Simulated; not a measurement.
# CH₃BFI with the probe H: a probe moved round a molecule

A grid of calculations on CH₃BFI (SMILES CB(F)I) with the probe H, to see where the energy is lowest and how it rises around there.

Computed with an electronic-structure code. Level: UKS PBE-D4/def2-SVP.

### 1 Where the work starts

SMILES `CB(F)I`, 7 atoms, charge 0, spin multiplicity 1.

Atoms are counted from 1 here; the program's logs count them from 0.

Bond lengths: C1–B2 1.562 Å, C1–H5 1.104 Å, C1–H6 1.112 Å, C1–H7 1.112 Å, B2–F3 1.330 Å, B2–I4 2.163 Å. Angles: B2–C1–H5 114.4°, B2–C1–H6 109.0°, B2–C1–H7 109.3°, H5–C1–H6 108.9°, H5–C1–H7 109.1°, H6–C1–H7 105.9°, C1–B2–F3 121.0°, C1–B2–I4 122.9°, F3–B2–I4 116.1°.

Coordinates:

```mol
CH3BFI
  3D, bonds by distance, orders not assigned

  7  6  0  0  0  0  0  0  0  0999 V2000
    0.0544    0.7588   -0.0183 C   0  0
    0.0820   -0.7971    0.1130 B   0  0
    0.9205   -1.3994    0.9516 F   0  0
   -1.2174   -2.0961   -1.0282 I   0  0
   -0.6604    1.1410   -0.7677 H   0  0
   -0.1924    1.2008    0.9722 H   0  0
    1.0744    1.1240   -0.2683 H   0  0
  1  2  8  0
  1  5  8  0
  1  6  8  0
  1  7  8  0
  2  3  8  0
  2  4  8  0
M  END
```

This geometry comes from a loose relaxation at PBE in a small basis, which is not shown.

### 2 Geometry optimisation

Input file input.yaml:

```yaml
crystal:
  periodic: [false, false, false]
  atoms:
    - { symbol: C, position_ang: [0.054432, 0.758802, -0.018279] }
    - { symbol: B, position_ang: [0.082031, -0.797108, 0.112992] }
    - { symbol: F, position_ang: [0.920527, -1.399381, 0.951646] }
    - { symbol: I, position_ang: [-1.217358, -2.096096, -1.028205] }
    - { symbol: H, position_ang: [-0.660414, 1.141027, -0.767657] }
    - { symbol: H, position_ang: [-0.192443, 1.200782, 0.972152] }
    - { symbol: H, position_ang: [1.074425, 1.123974, -0.26835] }
basis:
  gaussian: { orbitals: def2-SVP }
hamiltonian:
  xc: pbe
  dispersion: d4
output:
  forces: true
relax:
  f_tol: 0.003
  max_steps: 120
```

Command:

```bash
$ dft run input.yaml --threads 1 --pin off --max-ram 2560MiB --backend cpu --events-out ev --progress --plain --runs-dir out
```

The program printed:

```text
Warning: RAYON_NUM_THREADS=1 ignored (pool sized by the plan → 1); use --threads N
The last accepted step is kept in <dir> (removed where the run ends without a failure and the disk answers)
Engine: dft, aarch64-unknown-linux-gnu
Functional definition: PBE
  parameter kappa = 0.804
  parameter beta = 0.06672455060314922
  exchange = pbe_x(kappa = kappa, mu = beta*pi^2/3)
  correlation = pbe_c(beta = beta)
950 factors; their error is unknown
mean field evaluation 1: about -12566.5623 eV, gradient 5.4e1 eV
mean field evaluation 2: about -12555.0794 eV, gradient 8.2e1 eV
mean field evaluation 4: about -12573.4453 eV, gradient 7.5e0 eV
mean field evaluation 8: about -12573.5699 eV, gradient 1.7e-1 eV
mean field evaluation 16: about -12573.5438 eV, gradient 5.8e-5 eV
mean field -12573.54378202 eV, -462.0692113352 hartree, gradient 5.8e-5 eV, S^2 0.000000; 0 other end points of the search recorded, 0 dependent functions left out
the calculation of the forces begins
reference -12573.54381194 eV, -462.0692124348 hartree; 24, 24 occupied and 59, 59 virtual orbitals, 950 factors
relax step   1: F+E_penalty+E_count = -12573.67760473 eV  Δ(F+E_penalty+E_count) = +0.000e0 eV  max|allowed force component| = 1.847e-2 eV/Å  Δτ_max = 0.0000 Å  (26 SCF iters, accepted)
these checks for a lower state are left out or cut short: starts, cluster_reference, orbital_swaps, neighbouring_geometries, increment
950 factors; their error is unknown
mean field -12573.54379235 eV, -462.0692117148 hartree, gradient 2.2e-5 eV, S^2 0.000000; 0 other end points of the search recorded, 0 dependent functions left out
the calculation of the forces begins
reference -12573.54382227 eV, -462.0692128142 hartree; 24, 24 occupied and 59, 59 virtual orbitals, 950 factors
relax step   2: F+E_penalty+E_count = -12573.67762181 eV  Δ(F+E_penalty+E_count) = -1.708e-5 eV  max|allowed force component| = 3.918e-3 eV/Å  Δτ_max = 0.0011 Å  (22 SCF iters, accepted)
these checks for a lower state are left out or cut short: starts, cluster_reference, orbital_swaps, neighbouring_geometries, increment
950 factors; their error is unknown
mean field -12573.54380448 eV, -462.0692121605 hartree, gradient 6.3e-6 eV, S^2 0.000000; 0 other end points of the search recorded, 0 dependent functions left out
the calculation of the forces begins
reference -12573.54383439 eV, -462.0692132599 hartree; 24, 24 occupied and 59, 59 virtual orbitals, 950 factors
relax step   3: F+E_penalty+E_count = -12573.67762451 eV  Δ(F+E_penalty+E_count) = -2.693e-6 eV  max|allowed force component| = 3.465e-3 eV/Å  Δτ_max = 0.0010 Å  (22 SCF iters, accepted)
these checks for a lower state are left out or cut short: starts, cluster_reference, orbital_swaps, neighbouring_geometries, increment
950 factors; their error is unknown
mean field evaluation 32: about -12573.5438 eV, gradient 2.6e-5 eV
mean field -12573.54380835 eV, -462.0692123029 hartree, gradient 5.8e-5 eV, S^2 0.000000; 0 other end points of the search recorded, 0 dependent functions left out
the calculation of the forces begins
reference -12573.54383827 eV, -462.0692134023 hartree; 24, 24 occupied and 59, 59 virtual orbitals, 950 factors
relax step   4: F+E_penalty+E_count = -12573.67762603 eV  Δ(F+E_penalty+E_count) = -1.529e-6 eV  max|allowed force component| = 2.206e-3 eV/Å  Δτ_max = 0.0005 Å  (18 SCF iters, accepted)
950 factors; their error is unknown
mean field -12573.54380835 eV, -462.0692123029 hartree, gradient 5.8e-5 eV, S^2 0.000000; 1 other end points of the search recorded, 0 dependent functions left out
the calculation of the forces begins
reference -12573.54383827 eV, -462.0692134023 hartree; 24, 24 occupied and 59, 59 virtual orbitals, 950 factors
Total energy: -12573.67765595 eV, -462.0741311114 hartree
Atom 0 at     0.054261     0.758574    -0.018885 Å, force     0.000010     0.000151    -0.001328 eV/Å
Atom 1 at     0.081430    -0.797631     0.111949 Å, force    -0.000315     0.002206    -0.000074 eV/Å
Atom 2 at     0.920668    -1.398098     0.951036 Å, force     0.000824    -0.001143     0.000428 eV/Å
Atom 3 at    -1.217533    -2.097283    -1.026877 Å, force    -0.000339    -0.000431    -0.000000 eV/Å
Atom 4 at    -0.659727     1.143118    -0.768101 Å, force     0.000386    -0.000235     0.000354 eV/Å
Atom 5 at    -0.192641     1.199389     0.972144 Å, force    -0.000539    -0.000281     0.000368 eV/Å
Atom 6 at     1.074743     1.123931    -0.266966 Å, force    -0.000028    -0.000267     0.000252 eV/Å
Dipole moment:     0.051537     0.345930     0.027814 e Å
```

Run time: 9.7 s. Hardware: 1 thread of Arm Neoverse V2, shared host; peak memory 0.14 GiB.

The steps of the relaxation:

```tsv
step	energy from step 1 (eV)	largest force component (eV/Å)
1	0.0000	0.0185
2	0.0000	0.0039
3	0.0000	0.0035
4	0.0000	0.0022
```

Bonds that changed most:

```tsv
bond	before (Å)	after (Å)	change (Å)
B2–I4	2.163	2.162	-0.001
C1–B2	1.562	1.562	+0.000
C1–H5	1.104	1.104	+0.000
C1–H6	1.112	1.112	+0.000
B2–F3	1.330	1.330	-0.000
C1–H7	1.112	1.112	+0.000
```

### 3 The part H radical alone

Input file input.yaml:

```yaml
crystal:
  periodic: [false, false, false]
  atoms:
    - { symbol: H, position_ang: [0.0, 0.0, 0.0] }
magnetization:
  spin_polarized: true
  initial_magnetization: 1
basis:
  gaussian: { orbitals: def2-SVP }
hamiltonian:
  xc: pbe
```

Command:

```bash
$ dft run input.yaml --threads 1 --pin off --max-ram 2560MiB --backend cpu --events-out ev --progress --plain --runs-dir out
```

The program printed:

```text
Warning: RAYON_NUM_THREADS=1 ignored (pool sized by the plan → 1); use --threads N
[... 6 set-up lines as earlier in the session ...]
46 factors; their error is unknown
mean field evaluation 1: about -13.5666 eV, gradient 4.0e-1 eV
mean field evaluation 2: about -13.5686 eV, gradient 4.7e-2 eV
mean field evaluation 4: about -13.5684 eV, gradient 7.8e-5 eV
mean field -13.56837465 eV, -0.4986285714 hartree, gradient 7.3e-5 eV, S^2 0.750000; 0 other end points of the search recorded, 0 dependent functions left out
reference -13.56839860 eV, -0.4986294516 hartree; 1, 0 occupied and 4, 5 virtual orbitals, 46 factors
Total energy: -13.56839860 eV, -0.4986294516 hartree
```

It took 0.06 s on 1 thread of Arm Neoverse V2, shared host; peak memory 0.056 GiB.

### 4 The grid

The probe is moved over a plane parallel to the molecule's main plane, 3.41 Å above it (x and y are the axes of that plane, centred on the molecule).

The axes are (1) x of the probe's H atom: 11 values from −3.35 Å; (2) y of the probe's H atom: 11 values from −3.35 Å.

Nothing else is relaxed (molecule and probe rigid). Energies count from molecule and probe far apart, each relaxed in its own basis (no counterpoise correction). Points are written as (first, second).

The probe H moves over a plane: parallel to the molecule's main plane, 3.41 Å above it. The molecule is turned into the frame of its main axes, as the inputs below show.

Below, 3 of the grid's runs; all are launched alike.

### 5 Point (−0.67 Å, 2.68 Å)

Input file input.yaml:

```yaml
crystal:
  periodic: [false, false, false]
  atoms:
    - { symbol: C, position_ang: [-1.233614, -1.088321, 0.000456] }
    - { symbol: B, position_ang: [-0.174025, 0.059242, -0.00127] }
    - { symbol: F, position_ang: [-0.549007, 1.335303, 0.0005] }
    - { symbol: I, position_ang: [1.956645, -0.306224, 0.000315] }
    - { symbol: H, position_ang: [-0.806991, -2.106089, -0.033006] }
    - { symbol: H, position_ang: [-1.866101, -0.993596, 0.910623] }
    - { symbol: H, position_ang: [-1.922224, -0.953381, -0.86211] }
    - { symbol: H, position_ang: [-0.67, 2.68, 3.41] }
magnetization:
  spin_polarized: true
  initial_magnetization: 1
basis:
  gaussian: { orbitals: def2-SVP }
hamiltonian:
  xc: pbe
  dispersion: d4
output:
  forces: true
```

Command:

```bash
$ dft run input.yaml --threads 1 --pin off --max-ram 2560MiB --backend cpu --events-out ev --progress --plain --runs-dir out
```

The program printed:

```text
Warning: RAYON_NUM_THREADS=1 ignored (pool sized by the plan → 1); use --threads N
[... 6 set-up lines as earlier in the session ...]
1008 factors; their error is unknown
mean field evaluation 1: about -12580.1113 eV, gradient 3.8e1 eV
mean field evaluation 2: about -12568.6173 eV, gradient 5.8e1 eV
mean field evaluation 4: about -12587.0161 eV, gradient 5.3e0 eV
mean field evaluation 8: about -12587.1432 eV, gradient 1.2e-1 eV
mean field evaluation 16: about -12587.1169 eV, gradient 4.1e-5 eV
mean field -12587.11686702 eV, -462.5680130086 hartree, gradient 4.1e-5 eV, S^2 0.750001; 0 other end points of the search recorded, 0 dependent functions left out
the calculation of the forces begins
reference -12587.11691006 eV, -462.5680145904 hartree; 25, 24 occupied and 63, 64 virtual orbitals, 1008 factors
Total energy: -12587.25672288 eV, -462.5731526167 hartree
Atom 0 at    -1.233614    -1.088321     0.000456 Å, force     0.000685    -0.000450    -0.000499 eV/Å
Atom 1 at    -0.174025     0.059242    -0.001270 Å, force    -0.002041    -0.001000     0.003644 eV/Å
Atom 2 at    -0.549007     1.335303     0.000500 Å, force    -0.000364     0.004904     0.002751 eV/Å
Atom 3 at     1.956645    -0.306224     0.000315 Å, force    -0.000239     0.001109     0.001548 eV/Å
Atom 4 at    -0.806991    -2.106089    -0.033006 Å, force    -0.000160     0.000456    -0.000016 eV/Å
Atom 5 at    -1.866101    -0.993596     0.910623 Å, force     0.000640     0.000829     0.000993 eV/Å
Atom 6 at    -1.922224    -0.953381    -0.862110 Å, force     0.000132     0.000243     0.000184 eV/Å
Atom 7 at    -0.670000     2.680000     3.410000 Å, force     0.001348    -0.006091    -0.008606 eV/Å
Dipole moment:    -0.291105    -0.193837     0.004420 e Å
```

Run time: 3.6 s. Hardware: 1 thread of Arm Neoverse V2, shared host; peak memory 0.14 GiB.

Energy on the map's scale: −1.03 kJ/mol.

### 6 Grid point (2.01 Å, −3.35 Å)

input.yaml: that of step 5 with these lines changed.

```diff
@@ -10,3 +10,3 @@
     - { symbol: H, position_ang: [-1.922224, -0.953381, -0.86211] }
-    - { symbol: H, position_ang: [-0.67, 2.68, 3.41] }
+    - { symbol: H, position_ang: [2.01, -3.35, 3.41] }
 magnetization:
```

Command:

```bash
$ dft run input.yaml --threads 1 --pin off --max-ram 2560MiB --backend cpu --events-out ev --progress --plain --runs-dir out
```

The program printed:

```text
Warning: RAYON_NUM_THREADS=1 ignored (pool sized by the plan → 1); use --threads N
[... 6 set-up lines as earlier in the session ...]
1008 factors; their error is unknown
mean field evaluation 1: about -12580.0951 eV, gradient 3.8e1 eV
mean field evaluation 2: about -12568.6163 eV, gradient 5.8e1 eV
mean field evaluation 4: about -12587.0137 eV, gradient 5.3e0 eV
mean field evaluation 8: about -12587.1417 eV, gradient 1.2e-1 eV
mean field evaluation 16: about -12587.1154 eV, gradient 7.0e-5 eV
mean field -12587.11536094 eV, -462.5679576612 hartree, gradient 7.0e-5 eV, S^2 0.750000; 0 other end points of the search recorded, 0 dependent functions left out
the calculation of the forces begins
reference -12587.11540441 eV, -462.5679592587 hartree; 25, 24 occupied and 63, 64 virtual orbitals, 1008 factors
Total energy: -12587.25456411 eV, -462.5730732833 hartree
Atom 0 at    -1.233614    -1.088321     0.000456 Å, force     0.001381    -0.000825    -0.001002 eV/Å
Atom 1 at    -0.174025     0.059242    -0.001270 Å, force    -0.002524    -0.002613     0.001051 eV/Å
Atom 2 at    -0.549007     1.335303     0.000500 Å, force     0.000619     0.001574    -0.000399 eV/Å
Atom 3 at     1.956645    -0.306224     0.000315 Å, force     0.001114    -0.004533     0.005473 eV/Å
Atom 4 at    -0.806991    -2.106089    -0.033006 Å, force     0.000197     0.000313     0.000818 eV/Å
Atom 5 at    -1.866101    -0.993596     0.910623 Å, force     0.000502     0.000004     0.000803 eV/Å
Atom 6 at    -1.922224    -0.953381    -0.862110 Å, force     0.000105     0.000307     0.000167 eV/Å
Atom 7 at     2.010000    -3.350000     3.410000 Å, force    -0.001395     0.005773    -0.006912 eV/Å
Dipole moment:    -0.290804    -0.195379     0.001437 e Å
```

Wall time 3.4 s (1 thread of Arm Neoverse V2, shared host); peak memory 0.13 GiB.

Energy on the map's scale: −0.82 kJ/mol.

### 7 The run at (0.00 Å, −0.67 Å)

input.yaml: that of step 6 with these lines changed.

```diff
@@ -10,3 +10,3 @@
     - { symbol: H, position_ang: [-1.922224, -0.953381, -0.86211] }
-    - { symbol: H, position_ang: [2.01, -3.35, 3.41] }
+    - { symbol: H, position_ang: [0.0, -0.67, 3.41] }
 magnetization:
```

Command:

```bash
$ dft run input.yaml --threads 1 --pin off --max-ram 2560MiB --backend cpu --events-out ev --progress --plain --runs-dir out
```

The program printed:

```text
Warning: RAYON_NUM_THREADS=1 ignored (pool sized by the plan → 1); use --threads N
[... 6 set-up lines as earlier in the session ...]
1008 factors; their error is unknown
mean field evaluation 1: about -12579.9872 eV, gradient 3.9e1 eV
mean field evaluation 2: about -12568.0692 eV, gradient 5.9e1 eV
mean field evaluation 4: about -12587.0068 eV, gradient 5.6e0 eV
mean field evaluation 8: about -12587.1472 eV, gradient 1.3e-1 eV
mean field evaluation 16: about -12587.1209 eV, gradient 5.5e-5 eV
mean field -12587.12091809 eV, -462.5681618828 hartree, gradient 5.5e-5 eV, S^2 0.750040; 0 other end points of the search recorded, 0 dependent functions left out
the calculation of the forces begins
reference -12587.12095554 eV, -462.5681632592 hartree; 25, 24 occupied and 63, 64 virtual orbitals, 1008 factors
Total energy: -12587.27112734 eV, -462.5736819708 hartree
Atom 0 at    -1.233614    -1.088321     0.000456 Å, force    -0.002934     0.001447    -0.004061 eV/Å
Atom 1 at    -0.174025     0.059242    -0.001270 Å, force    -0.007607    -0.008486     0.013131 eV/Å
Atom 2 at    -0.549007     1.335303     0.000500 Å, force     0.001082     0.004787    -0.002096 eV/Å
Atom 3 at     1.956645    -0.306224     0.000315 Å, force     0.002305    -0.000034     0.002513 eV/Å
Atom 4 at    -0.806991    -2.106089    -0.033006 Å, force     0.000250     0.000826     0.001721 eV/Å
Atom 5 at    -1.866101    -0.993596     0.910623 Å, force     0.005381     0.000181     0.001571 eV/Å
Atom 6 at    -1.922224    -0.953381    -0.862110 Å, force     0.000343    -0.000259    -0.002163 eV/Å
Atom 7 at     0.000000    -0.670000     3.410000 Å, force     0.001180     0.001538    -0.010616 eV/Å
Dipole moment:    -0.287867    -0.196990     0.009368 e Å
```

It took 3.5 s on 1 thread of Arm Neoverse V2, shared host; peak memory 0.14 GiB.

That is −2.42 kJ/mol from the zero.

### 8 All points together

121 points were computed. Energies in kJ/mol, from molecule and probe far apart, each relaxed in its own basis (no counterpoise correction):

| y of the probe's H atom (Å) ↓, x of the probe's H atom (Å) → | −3.35 | −2.68 | −2.01 | −1.34 | −0.67 | 0.00 | 0.67 | 1.34 | 2.01 | 2.68 | 3.35 |
| --- | --- | --- | --- | --- | --- | --- | --- | --- | --- | --- | --- |
| 3.35 | −0.24 | −0.34 | −0.45 | −0.58 | −0.65 | −0.69 | −0.67 | −0.62 | −0.56 | −0.48 | −0.39 |
| 2.68 | −0.35 | −0.53 | −0.74 | −0.92 | −1.03 | −1.08 | −1.05 | −0.99 | −0.89 | −0.77 | −0.63 |
| 2.01 | −0.55 | −0.79 | −1.07 | −1.26 | −1.38 | −1.45 | −1.46 | −1.38 | −1.26 | −1.10 | −0.91 |
| 1.34 | −0.80 | −1.11 | −1.41 | −1.60 | −1.72 | −1.80 | −1.80 | −1.67 | −1.50 | −1.34 | −1.16 |
| 0.67 | −1.05 | −1.37 | −1.63 | −1.84 | −2.04 | −2.14 | −2.02 | −1.74 | −1.52 | −1.42 | −1.31 |
| 0.00 | −1.23 | −1.47 | −1.58 | −1.79 | −2.17 | −2.39 | −2.15 | −1.70 | −1.42 | −1.39 | −1.37 |
| −0.67 | −1.30 | −1.42 | −1.38 | −1.52 | −2.04 | −2.42 | −2.20 | −1.72 | −1.44 | −1.39 | −1.37 |
| −1.34 | −1.25 | −1.35 | −1.27 | −1.35 | −1.83 | −2.22 | −2.11 | −1.77 | −1.52 | −1.42 | −1.31 |
| −2.01 | −1.11 | −1.26 | −1.27 | −1.35 | −1.63 | −1.86 | −1.83 | −1.64 | −1.46 | −1.31 | −1.14 |
| −2.68 | −0.88 | −1.08 | −1.18 | −1.26 | −1.36 | −1.43 | −1.40 | −1.30 | −1.18 | −1.04 | −0.88 |
| −3.35 | −0.61 | −0.78 | −0.90 | −0.96 | −1.00 | −1.00 | −0.97 | −0.90 | −0.82 | −0.72 | −0.60 |

The largest force on an atom (eV/Å) at each point:

```csv
"y of the probe's H atom (Å) ↓, x of the probe's H atom (Å) →",−3.35,−2.68,−2.01,−1.34,−0.67,0.00,0.67,1.34,2.01,2.68,3.35
3.35,0.003,0.004,0.005,0.008,0.009,0.009,0.008,0.007,0.006,0.005,0.004
2.68,0.004,0.007,0.010,0.010,0.011,0.010,0.011,0.011,0.010,0.008,0.006
2.01,0.007,0.009,0.011,0.011,0.011,0.011,0.011,0.011,0.010,0.009,0.008
1.34,0.009,0.011,0.012,0.010,0.012,0.012,0.010,0.008,0.006,0.007,0.008
0.67,0.010,0.009,0.012,0.015,0.018,0.018,0.015,0.012,0.010,0.006,0.006
0.00,0.009,0.011,0.014,0.016,0.019,0.020,0.016,0.016,0.014,0.009,0.005
−0.67,0.010,0.015,0.022,0.020,0.018,0.017,0.015,0.016,0.014,0.009,0.005
−1.34,0.009,0.017,0.024,0.022,0.014,0.013,0.012,0.011,0.010,0.006,0.007
−2.01,0.009,0.011,0.015,0.014,0.009,0.013,0.014,0.010,0.007,0.007,0.009
−2.68,0.009,0.008,0.007,0.006,0.010,0.013,0.013,0.012,0.010,0.009,0.008
−3.35,0.007,0.007,0.008,0.009,0.011,0.011,0.010,0.010,0.009,0.008,0.006
```

### 9 What came out

| quantity | value |
| --- | --- |
| lowest point | (0.00 Å, −0.67 Å) [nearest 1 H at 3.14 Å], −2.42 kJ/mol |
| highest computed point | (−3.35 Å, 3.35 Å), 2.18 kJ/mol above the lowest |
| largest force on an atom (eV/Å) | 0.003 at (−3.35 Å, 3.35 Å) to 0.024 at (−2.01 Å, −1.34 Å); 0.017 at the lowest point |
| time for the whole task | 11 min on 1 thread, shared host |

The lowest computed point is at (0.00 Å, −0.67 Å) [nearest 1 H at 3.14 Å], −2.42 kJ/mol from molecule and probe far apart, each relaxed in its own basis (no counterpoise correction). The grid is coarse, so the true minimum lies between grid points and may sit elsewhere than the lowest one. It is the only kind of minimum in the scanned range. The highest computed point, (−3.35 Å, 3.35 Å), lies 2.18 kJ/mol above the lowest. Near the minimum the curvatures are about 0.005 and 0.016 eV/Å² along the soft and the stiff direction. Without a counterpoise correction the wells come out somewhat too deep.
